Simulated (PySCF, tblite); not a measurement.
# C2H8B3NS: geometry, infrared bands and NMR shifts

What infrared bands and NMR shifts should C2H8B3NS (`CB1BSB(N)C1`) show?

Programs: tblite 0.8.0 and PySCF 2.14.0, with density-fitted response routines of our own. Each step states its level of theory. These are calculated values for one molecule in the gas phase, unless marked as measured. Atoms are numbered from 0 throughout.

### Step 1. The molecule as given

15 atoms, charge 0, multiplicity 1; geometry from: force field or distance geometry start.

Bonds of the start (Å): C0–B1 1.59, B1–B2 1.63, B2–S3 1.89, S3–B4 1.89, B4–N5 1.52, B4–C6 1.56, C6–B1 1.56, C0–H7 1.11, C0–H8 1.12, C0–H9 1.11, B2–H10 1.18, N5–H11 1.03, N5–H12 1.04, C6–H13 1.12, C6–H14 1.10.

### Step 2. Geometry optimisation with GFN2-xTB

The job: settings as JSON, then the geometry in Å.

```
{"job": {"kind": "relax", "xc": "GFN2-xTB", "basis": "xTB"}, "charge": 0, "multiplicity": 1}
C     -2.411600     0.020000    -0.257300
B     -0.895200     0.397700     0.046500
B     -0.316000     1.902200    -0.221500
S      1.535600     1.788500     0.130900
B      1.623200    -0.092800     0.303000
N      2.872700    -0.930100     0.548800
C      0.200600    -0.703900     0.130400
H     -2.430600    -0.876900    -0.907100
H     -2.921800    -0.228900     0.704600
H     -2.949300     0.863700    -0.738900
H     -0.903300     2.928700    -0.250400
H      3.720800    -0.474700     0.171100
H      2.679500    -1.868200     0.154000
H      0.157200    -1.318600    -0.805000
H      0.033800    -1.398700     0.969100
```

Command:

```console
> OMP_NUM_THREADS=1 python probes_run.py task.json out
```

The driver reads the jobs from task.json and runs them one after another.

The program printed:

```text
step      E/eV     max force
  0    -495.79250    3.394
  1    -496.14756    2.300
  2    -496.39053    2.676
  3    -496.49921    1.252
  4    -496.65050    0.575
  5    -496.69268    0.682
  6    -496.72667    0.543
  7    -496.75825    0.379
  8    -496.77761    0.405
  9    -496.78727    0.280
 10    -496.79320    0.208
 11    -496.79974    0.236
 12    -496.80775    0.302
 13    -496.81621    0.358
 14    -496.82384    0.285
 15    -496.83006    0.206
 16    -496.83491    0.196
 17    -496.83838    0.142
 18    -496.84084    0.137
 19    -496.84296    0.116
 20    -496.84513    0.119
 21    -496.84726    0.122
 22    -496.84902    0.083
 23    -496.85025    0.083
 24    -496.85105    0.067
 25    -496.85163    0.055
 26    -496.85206    0.047
 27    -496.85237    0.041
 28    -496.85260    0.040
 29    -496.85283    0.041
 30    -496.85309    0.043
 31    -496.85335    0.040
 32    -496.85357    0.036
 33    -496.85374    0.029
 34    -496.85387    0.027
 35    -496.85400    0.036
 36    -496.85415    0.034
 37    -496.85430    0.038
 38    -496.85441    0.029
 39    -496.85450    0.024
 40    -496.85458    0.030
 41    -496.85467    0.028
 42    -496.85475    0.029
 43    -496.85480    0.015
 44    -496.85482    0.016
 45    -496.85485    0.016
 46    -496.85489    0.023
 47    -496.85496    0.032
 48    -496.85503    0.027
 49    -496.85509    0.021
 50    -496.85516    0.025
 51    -496.85524    0.037
 52    -496.85538    0.045
 53    -496.85556    0.042
 54    -496.85576    0.036
 55    -496.85600    0.046
 56    -496.85635    0.067
 57    -496.85685    0.095
 58    -496.85745    0.086
 59    -496.85799    0.051
 60    -496.85837    0.050
 61    -496.85785    0.180
 62    -496.85895    0.063
 63    -496.85927    0.057
 64    -496.85825    0.253
 65    -496.86018    0.041
 66    -496.86050    0.024
 67    -496.85937    0.205
 68    -496.86082    0.028
 69    -496.86097    0.030
 70    -496.86113    0.088
 71    -496.86130    0.040
 72    -496.86144    0.033
 73    -496.86196    0.032
 74    -496.86217    0.040
 75    -496.86239    0.046
 76    -496.86290    0.045
 77    -496.86333    0.047
 78    -496.86363    0.043
 79    -496.86324    0.142
 80    -496.86404    0.045
 81    -496.86427    0.042
 82    -496.86532    0.139
 83    -496.86591    0.032
 84    -496.86635    0.047
 85    -496.86476    0.284
 86    -496.86704    0.029
 87    -496.86732    0.029
 88    -496.86719    0.181
 89    -496.86790    0.034
 90    -496.86810    0.041
 91    -496.86852    0.108
 92    -496.86884    0.051
 93    -496.86920    0.037
 94    -496.86964    0.042
 95    -496.86994    0.048
 96    -496.87015    0.034
 97    -496.87039    0.041
 98    -496.87076    0.046
 99    -496.87130    0.053
100    -496.87212    0.060
101    -496.87293    0.091
102    -496.87284    0.100
103    -496.87393    0.056
104    -496.87422    0.072
105    -496.87473    0.071
106    -496.87617    0.088
107    -496.87723    0.058
108    -496.87759    0.143
109    -496.87811    0.051
110    -496.87838    0.046
111    -496.87874    0.058
112    -496.87925    0.094
113    -496.87991    0.114
114    -496.88074    0.109
115    -496.88175    0.102
116    -496.88284    0.074
117    -496.88271    0.191
118    -496.88448    0.112
119    -496.88527    0.075
120    -496.88681    0.175
121    -496.88827    0.099
122    -496.88976    0.076
123    -496.89394    0.155
124    -496.89703    0.194
125    -496.90084    0.161
126    -496.90238    0.193
127    -496.90526    0.179
128    -496.90804    0.079
129    -496.90933    0.102
130    -496.91077    0.103
131    -496.91188    0.082
132    -496.91301    0.081
133    -496.91458    0.105
134    -496.91634    0.117
135    -496.91809    0.090
136    -496.91931    0.086
137    -496.92055    0.099
138    -496.92132    0.084
139    -496.92186    0.036
140    -496.92205    0.026
141    -496.92216    0.024
142    -496.92225    0.027
143    -496.92233    0.024
144    -496.92239    0.019
145    -496.92245    0.017
146    -496.92251    0.018
147    -496.92257    0.019
148    -496.92261    0.017
149    -496.92265    0.017
150    -496.92267    0.013
151    -496.92269    0.011
152    -496.92270    0.008
```

The steps of the relaxation: (not every step is listed)

| step | energy from step 0 (eV) | largest force (eV/Å) |
| --- | --- | --- |
| 0 | 0.0000 | 3.3940 |
| 1 | -0.3551 | 2.3001 |
| 2 | -0.5980 | 2.6759 |
| 3 | -0.7067 | 1.2519 |
| 4 | -0.8580 | 0.5751 |
| 5 | -0.9002 | 0.6816 |
| 6 | -0.9342 | 0.5429 |
| 7 | -0.9657 | 0.3789 |
| 8 | -0.9851 | 0.4054 |
| 21 | -1.0548 | 0.1223 |
| 34 | -1.0614 | 0.0266 |
| 47 | -1.0625 | 0.0321 |
| 60 | -1.0659 | 0.0500 |
| 73 | -1.0695 | 0.0316 |
| 86 | -1.0745 | 0.0293 |
| 99 | -1.0788 | 0.0529 |
| 112 | -1.0867 | 0.0937 |
| 125 | -1.1083 | 0.1614 |
| 138 | -1.1288 | 0.0843 |
| 147 | -1.1301 | 0.0189 |
| 148 | -1.1301 | 0.0175 |
| 149 | -1.1301 | 0.0170 |
| 150 | -1.1302 | 0.0132 |
| 151 | -1.1302 | 0.0112 |
| 152 | -1.1302 | 0.0085 |

Close pairs (by a distance rule), those that changed most:

| bond | before (Å) | after (Å) | change (Å) |
| --- | --- | --- | --- |
| B4–N5 | 1.524 | 1.381 | -0.143 |
| B2–S3 | 1.888 | 1.783 | -0.105 |
| S3–B4 | 1.891 | 1.848 | -0.043 |
| B1–C6 | 1.556 | 1.591 | +0.035 |
| N5–H12 | 1.036 | 1.006 | -0.030 |
| C6–H13 | 1.120 | 1.091 | -0.029 |
| C0–H8 | 1.117 | 1.088 | -0.029 |
| B4–C6 | 1.558 | 1.587 | +0.029 |

The final coordinates are the input of the step that follows.

### Step 3. Harmonic vibrations with GFN2-xTB

The job: settings as JSON, then the geometry in Å.

```
{"job": {"kind": "ir", "xc": "GFN2-xTB", "basis": "xTB"}, "charge": 0, "multiplicity": 1}
C     -2.145442    -0.020480    -0.691966
B     -0.955304     0.330245     0.287192
B     -0.329881     1.819881     0.658706
S      1.436781     1.718469     0.436375
B      1.444769    -0.114948     0.202300
N      2.523500    -0.740389    -0.391148
C      0.093663    -0.803390     0.669063
H     -2.609892    -0.978605    -0.463156
H     -2.926598     0.736019    -0.722477
H     -1.753911    -0.109100    -1.706502
H     -0.757384     2.872455     0.946223
H      3.340553    -0.246327    -0.709491
H      2.582346    -1.733870    -0.538744
H     -0.082642    -1.793716     0.247404
H      0.135030    -0.928253     1.754307
```

The program printed:

```text
mode    cm-1     km/mol
  1      30.3      1.15
  2      54.5      0.49
  3      93.5      2.43
  4     238.0      0.66
  5     289.8      1.63
  6     304.6      1.16
  7     347.2      2.78
  8     403.8      0.98
  9     463.2     11.19
 10     520.6      1.48
 11     563.1      9.08
 12     594.2    172.55
 13     641.6     62.15
 14     679.2     20.96
 15     737.5      4.00
 16     779.0     25.38
 17     803.6     25.08
 18     813.6     34.12
 19     860.9      3.63
 20     935.3     93.82
 21     975.8      6.30
 22    1015.3    138.64
 23    1084.4    132.11
 24    1092.1     25.84
 25    1171.4     53.63
 26    1378.3    164.63
 27    1381.6     37.03
 28    1465.3      3.09
 29    1486.6      2.04
 30    1500.0      3.99
 31    1526.6    169.83
 32    2633.2    150.14
 33    2948.2     30.07
 34    2984.2     48.39
 35    2988.7     27.75
 36    3011.7     43.15
 37    3028.6     36.61
 38    3482.8      6.01
 39    3517.8      1.40
```

Which atoms move in the most intense modes:

| cm⁻¹ | km/mol | atoms |
| --- | --- | --- |
| 594 | 172.6 | H11 55 %, H12 22 %, N5 20 % |
| 642 | 62.1 | H10 51 %, B2 29 % |
| 935 | 93.8 | H14 60 %, H13 14 % |
| 1015 | 138.6 | B4 29 %, H10 16 %, B2 14 %, C6 13 % |
| 1084 | 132.1 | B1 39 %, C6 17 %, B4 12 % |
| 1378 | 164.6 | B4 53 %, N5 13 % |
| 1527 | 169.8 | H11 36 %, H12 36 %, N5 20 % |
| 2633 | 150.1 | H10 92 % |

### Step 4. NMR shieldings: PBE0/pcSseg-1

Same as in step 3 but for these lines:

```diff
@@ -1,2 +1,2 @@
-{"job": {"kind": "ir", "xc": "GFN2-xTB", "basis": "xTB"}, "charge": 0, "multiplicity": 1}
+{"job": {"kind": "nmr", "xc": "PBE0", "basis": "pcSseg-1"}, "charge": 0, "multiplicity": 1}
 C     -2.145442    -0.020480    -0.691966
```

Method: GIAO PBE0/pcSseg-1 NMR shielding, non-relativistic, gas phase.

The program printed:

```text
coarse grid: 13080 points
cycle   1  E = -608.0618411774  dE =  8.049e-01  |g| = 5.211e-01  |ddm| = 3.518e+00
cycle   2  E = -608.0528940389  dE =  8.947e-03  |g| = 5.699e-01  |ddm| = 9.802e-01
cycle   3  E = -608.1329448155  dE = -8.005e-02  |g| = 5.705e-02  |ddm| = 5.298e-01
cycle   4  E = -608.1337554220  dE = -8.106e-04  |g| = 2.644e-02  |ddm| = 1.064e-01
cycle   5  E = -608.1339257617  dE = -1.703e-04  |g| = 4.917e-03  |ddm| = 2.945e-02
cycle   6  E = -608.1339313853  dE = -5.624e-06  |g| = 1.889e-03  |ddm| = 7.011e-03
final grid: 121760 points
cycle   7  E = -608.1680602343  dE = -3.665e-05  |g| = 1.008e-02  |ddm| = 3.123e-02
cycle   8  E = -608.1680422982  dE =  1.794e-05  |g| = 1.289e-02  |ddm| = 2.250e-02
cycle   9  E = -608.1680862884  dE = -4.399e-05  |g| = 7.639e-04  |ddm| = 1.414e-02
cycle  10  E = -608.1680864631  dE = -1.747e-07  |g| = 2.371e-04  |ddm| = 1.265e-03
cycle  11  E = -608.1680864773  dE = -1.424e-08  |g| = 5.550e-05  |ddm| = 2.896e-04
cycle  12  E = -608.1680864781  dE = -8.033e-10  |g| = 2.657e-05  |ddm| = 9.874e-05
converged SCF energy = -608.1680864781

GIAO shielding tensors (ppm)
atom      isotropic    diamagn.    paramagn.     s11        s22        s33       span
  0 C      173.172     251.676     -78.504    153.946    175.083    190.486     36.540
  1 B        7.045     190.668    -183.623    -54.728    -39.262    115.125    169.852
  2 B       14.877     196.798    -181.921    -63.663    -21.994    130.289    193.952
  3 S      296.932    1059.847    -762.915    -60.515    230.003    721.309    781.824
  4 B       58.065     196.787    -138.722     26.364     47.697    100.135     73.772
  5 N      166.678     314.934    -148.256     85.367    204.295    210.372    125.005
  6 C      146.604     256.199    -109.595    119.718    156.374    163.720     44.001
  7 H       30.355      30.498      -0.143     26.087     30.069     34.909      8.822
  8 H       30.238      29.549       0.689     25.954     28.165     36.596     10.643
  9 H       31.014      31.008       0.006     27.544     29.749     35.749      8.205
 10 H       22.987      30.033      -7.046     16.146     25.356     27.458     11.312
 11 H       27.583      29.374      -1.791     21.820     25.419     35.509     13.688
 12 H       27.519      30.455      -2.936     21.830     25.292     35.435     13.605
 13 H       30.216      34.133      -3.917     27.304     29.856     33.487      6.183
 14 H       29.839      31.240      -1.401     26.460     28.136     34.923      8.463
```

Wall time 29 s (1 thread of Arm Neoverse V1, shared host); peak memory 0.75 GiB.

The references, computed at this level on geometries of the same kind, shield at (ppm): 1H TMS 31.72, 13C TMS 186.9, 15N NH3 267.7, 11B BF3·OEt2 100.1, 33S CS2 504. Their shielding less the atom's gives the shift. The references are single molecules in the gas phase, so shifts against H2O, NH3, PH3, H3PO4 or CFCl3 are not on the usual liquid scales and can be off by tens of ppm. Atoms listed in one row are averaged.

| atoms | environment | σ (ppm) | δ (ppm) | δ scaled to CDCl3 |
| --- | --- | --- | --- | --- |
| C6 | sp3 CH2 bonded to 2 B | 146.6 | 40.3 | 37.4 |
| C0 | methyl carbon bonded to B | 173.2 | 13.8 | 11.5 |
| H10 | hydrogen on a boron bonded to B, S, in a 5-membered ring | 22.99 | 8.73 | – |
| H11, H12 | hydrogen on a nitrogen bonded to B | 27.55 | 4.17 | – |
| H13, H14 | hydrogen on an sp3 CH2 bonded to 2 B | 30.03 | 1.69 | 1.70 |
| H7, H8, H9 | hydrogen on a methyl carbon bonded to B | 30.54 | 1.18 | 1.22 |
| B1 | boron bonded to 2 C, B, in a 5-membered ring | 7.0 | 93.0 | – |
| B2 | boron bonded to B, S, H, in a 5-membered ring | 14.9 | 85.2 | – |
| B4 | boron bonded to C, N, S, in a 5-membered ring | 58.1 | 42.0 | – |
| S3 | sulfur bonded to 2 B, in a 5-membered ring | 297 | 207 | – |
| N5 | nitrogen bonded to B, 2 H | 166.7 | 101.1 | – |

The scaled column applies a straight-line fit of computed shieldings to shifts measured in CDCl3, with any fitted terms for Cl, Br or S neighbours (root-mean-square error 0.16 ppm for H, 1.9 ppm for C).

The run also stored atomic charges by several schemes (e):

| atoms | Mulliken | IAO | Hirshfeld | ESP fit |
| --- | --- | --- | --- | --- |
| C0 | -0.50 | -0.56 | -0.19 | -0.58 |
| B1 | 0.23 | 0.20 | 0.13 | 0.38 |
| B2 | 0.05 | -0.16 | 0.03 | 0.04 |
| S3 | -0.30 | 0.07 | -0.06 | -0.29 |
| B4 | 0.41 | 0.17 | 0.15 | 0.54 |
| N5 | -0.42 | -0.53 | -0.24 | -0.99 |
| C6 | -0.59 | -0.54 | -0.22 | -0.47 |

Mayer bond orders: C0–B1 1.06, B1–B2 1.00, B2–S3 1.23, S3–B4 0.97, B4–N5 1.39, B4–C6 0.98, C6–B1 0.99.

Ring of atoms B1, B2, S3, B4, C6: NICS(0) 2.0, NICS(1) -3.6, NICS(1)zz -1.4 ppm (means of both faces; NICS(1) differs between them: -6.0 and -1.2).

The two faces differ (NICS(1)zz 1.9 and -4.7 ppm).

Orbitals, density, ELF and potential are computed afterwards from the orbital file.

Frontier orbitals at PBE0/pcSseg-1, with the share of their density that lies nearest to each atom:

| orbital | energy (eV) | lies on |
| --- | --- | --- |
| HOMO | -7.34 | S3 26 %; B1, B2 about 21 % each; C6 7 % |
| LUMO | -1.82 | B1, B2 about 31 % each; S3 15 %; H10 7 % |

ELF in a plane through or near 6 of the atoms.

Ten even steps from ' ' (0.00) to '@' (1.00):
```
                                                        
                                                        
                    ..          ::==..                  
                ::++**++::    ++@@@@@@**                
              ::**%%@@%%**--::%%@@@@@@@@--              
              --##@@%%****##==%%@@@@@@@@::              
              ..++%%::##..%%++==--%%##::                
                ..**%%==++##==::==##--                  
          ..::::::==**##==..++@@@@%%--    ::::          
        ..==**##%%--%%::++--==  ====**==##@@%%==        
        ..--##%%%%##::**%%##%%====@@%%**%%@@%%==        
          ==%%%%**::..==++++==--==****##++--::          
          ##@@@@##    ::##%%++    ++@@@@@@++            
          --%%%%==    ==@@@@**    **@@@@@@##..          
                      ..++++..    ::##%%##::            
                                      ..                
                                                        
                                                        
                                                        
                                                        
```
The map spans 11.7 Å across and 10.8 Å up, centred on the molecule. Atoms in the plane (x, y in Å): B1 (1.0, 0.2), B2 (0.7, 1.8), S3 (-1.0, 2.0), B4 (-1.4, 0.3), H7 (2.3, -1.6), H10 (1.4, 2.8).

log10 of the density (e/Å³) in the same plane.

Values, 10 rows by 14 columns:
```
-4.0 -4.0 -4.0 -4.0 -4.0 -4.0 -4.0 -4.0 -4.0 -4.0 -4.0 -4.0 -4.0 -4.0
-4.0 -4.0 -4.0 -3.9 -2.8 -2.3 -2.3 -2.5 -2.2 -2.4 -3.2 -4.0 -4.0 -4.0
-4.0 -4.0 -4.0 -2.6 -1.4 -0.6 -0.6 -0.9 -0.2 -0.8 -2.2 -3.5 -4.0 -4.0
-4.0 -4.0 -3.6 -2.2 -1.0  0.1  0.4  0.0  0.1 -0.8 -2.2 -3.3 -4.0 -4.0
-4.0 -3.8 -2.2 -1.2 -0.7 -0.1 -0.4 -0.4  0.0 -0.8 -1.5 -2.1 -3.2 -4.0
-4.0 -3.3 -1.6 -0.2  0.3 -0.1 -0.1 -0.2  0.0  0.1 -0.3 -1.2 -2.6 -4.0
-4.0 -3.9 -2.1 -0.7 -0.7 -1.4 -0.6 -0.8 -1.1  0.0 -0.3 -1.8 -3.1 -4.0
-4.0 -4.0 -3.7 -2.8 -2.7 -2.6 -1.9 -2.0 -2.3 -1.6 -1.7 -2.7 -4.0 -4.0
-4.0 -4.0 -4.0 -4.0 -4.0 -4.0 -3.6 -3.7 -3.8 -3.5 -3.6 -4.0 -4.0 -4.0
-4.0 -4.0 -4.0 -4.0 -4.0 -4.0 -4.0 -4.0 -4.0 -4.0 -4.0 -4.0 -4.0 -4.0
```
The map spans 11.7 Å across and 10.8 Å up, centred on the molecule. Atoms in the plane (x, y in Å): B1 (1.0, 0.2), B2 (0.7, 1.8), S3 (-1.0, 2.0), B4 (-1.4, 0.3), H7 (2.3, -1.6), H10 (1.4, 2.8).

On the surface of density 0.002 e/bohr³ the electrostatic potential runs from -0.82 V near S3 to 1.88 V near H12.

### Step 5. Outcome

| quantity | value |
| --- | --- |
| strongest single infrared mode (GFN2-xTB) | 594 cm⁻¹, 173 km/mol |
| zero-point energy (GFN2-xTB) | 69.8 kcal/mol |
| 13C shifts against TMS (PBE0/pcSseg-1) | 40.3, 13.8 ppm |
| 1H shifts against TMS (PBE0/pcSseg-1, means over atoms taken as alike) | 8.73, 4.17, 1.69, 1.18 ppm |
| 11B shifts against BF3·OEt2 (PBE0/pcSseg-1) | 93.0, 85.2, 42.0 ppm |
| 33S shifts against CS2 (PBE0/pcSseg-1) | 207 ppm |
| 15N shifts against NH3 (PBE0/pcSseg-1) | 101.1 ppm |
| surface potential, least and greatest | -0.82 V and 1.88 V |

What this shows: The optimisation took 152 steps and gained 1.130 eV; among the close pairs (by a distance rule), B4–N5 changed most, from 1.524 to 1.381 Å. No mode is imaginary among the 39: a minimum at this level. The strongest single mode, at 594 cm⁻¹, moves mainly H11. Unscaled tight-binding wavenumbers are off by several per cent, some by more. Its intensities can rank the bands wrongly. At PBE0/pcSseg-1: The widest tensor belongs to S3: span 782 ppm, with a paramagnetic part of -763 ppm. At PBE0/pcSseg-1, counted by nearest atom on the grid, the HOMO lies on S3 26 %; B1, B2 about 21 % each, the LUMO on B1, B2 about 31 % each; S3 15 %.
